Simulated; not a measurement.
**Y: from a guess to a relaxed structure**

Aim: relax a trial structure of Y and see where it ends.

Method: DFT PBE, scalar-relativistic, plane waves, PAW.

## Step 1: Starting point

The structure is hexagonal, space group P6/mmm (No. 191). Conventional cell: a = 5.850 Å, b = 5.850 Å, c = 14.000 Å, α = 90.00°, β = 90.00°, γ = 120.00°. Y (site symmetry mmm) has 4 Y at 2.93 Å as nearest neighbours.

Structure file:

```
Y
1.0
     5.85014    0.00000    0.00000
    -2.92507    5.06637    0.00000
     0.00000    0.00000   14.00000
Y
3
Direct
  0.50000 0.00000 0.50000
  0.00000 0.50000 0.50000
  0.50000 0.50000 0.50000
```

The cell is invented: random sheet by layer group and Wyckoff sites. The dimensions are guesses.

Only a and b are periodic; c spans vacuum, so the box's volume, pressure and space group aren't properties of the sheet.

## Step 2: The guess as it stands, on a coarse mesh

input.yaml reads:

```yaml
crystal:
  lattice:
    - [5.85014, 0.0, 0.0]
    - [-2.92507, 5.06637, 0.0]
    - [0.0, 0.0, 14.0]
  atoms:
    - { symbol: "Y", position: [0.5, 0.0, 0.5] }
    - { symbol: "Y", position: [0.0, 0.5, 0.5] }
    - { symbol: "Y", position: [0.5, 0.5, 0.5] }
  periodic: [true, true, false]
basis:
  ecutwfc: 420
kpoints:
  mp_grid: { grid: [3, 3, 1] }
hamiltonian:
  xc: pbe
scf:
  occupations: { method: gaussian, width: 0.1 }
  lower_state_search: "off"
output:
  forces: true
  stress: true
  eigenvalues: true
```

The run is started by

```
dft run input.yaml --threads 1 --pin off --max-ram 2560MiB --backend cpu --events-out ev --progress --plain --runs-dir out
```

The log of the run, shortened:

```text
Warning: crystal.periodic: the lattice vector that does not repeat stood 0.000° off the slab's normal, 14.000 Å along it as the deck builds it. The run solves the slab on a vector along the normal, 23.800 Å long, with every atom where it was (on the deck's vector they left 14.00 Å outside [...]
Warning: RAYON_NUM_THREADS=1 ignored (pool sized by the plan → 1); use --threads N
[...]
Pseudopotentials: kind: paw
Pseudopotential: Y, paw, valence charge 11, recommended cutoff 420 eV (normal), Y.paw
Functional definition: PBE
[...]
Crystal: 3 atoms, lattice volume = 705.408 Å³
Basis set: ecut = 420 eV, 13759 PW (Γ), exchange–correlation on 80×80×320 points (8 copies of the dense FFT grid, shifted against one another)
Bands: 21, of which v1, the nominal top of the filled ones, is band 17 counted from 1 (16 counted from 0)
Symmetry: 24 space group operations
[...]
k-points: 3 of 9
[...]
SCF iter   1: F=—  HF=-11538.932711 eV  |F-HF|=—  |Δ(HF+E_count)|=         —  Δρ=3.28e-3  dr2=1.73e-1  ethr=1.77e-3  ⟨swp⟩=9.3  Hψ=380  notcnv=0
[...]
SCF iter   8: F=-11538.927526 eV  HF=-11538.927526 eV  |F-HF|=9.41e-9  |Δ(HF+E_count)|=   3.51e-7  Δρ=9.79e-7  dr2=8.97e-9  ethr=3.03e-10  ⟨swp⟩=10.7  Hψ=362  notcnv=0
[...]
SCF converged after 8 iterations
Free energy (F): -11538.927526 eV
[...]
E sigma→0 (E₀):  -11538.910567 eV
Entropy (-TS):   -0.033917 eV (-11.306 meV/atom)
Fermi energy:    -3.315894 eV
[...]
--- Forces (eV/Å), atoms counted from 1 ---
  atom   1  Y      0.00000000     0.00000000     0.00000000
  atom   2  Y      0.00000000    -0.00000000     0.00000000
  atom   3  Y     -0.00000000     0.00000000     0.00000000
[...]
--- 2D stress c σ (N/m, compression-positive) ---
        4.212634      -0.000000       0.000000
       -0.000000       4.212634       0.000000
        0.000000       0.000000       0.000000
  P = ½ c Tr σ = 4.2126 N/m
--- Band table (eV) ---
[... band rows left out ...]
[...]
```

Run time: 9.9 s. Hardware: 1 thread of Intel Xeon at 2.50GHz (Skylake/Cascade Lake), shared host; peak memory 0.63 GiB.

Read-out: largest force 0.00 eV/Å, gap on this mesh none (metal). A cheap, loose relaxation comes first.

(Continued in part 2 of 3.)
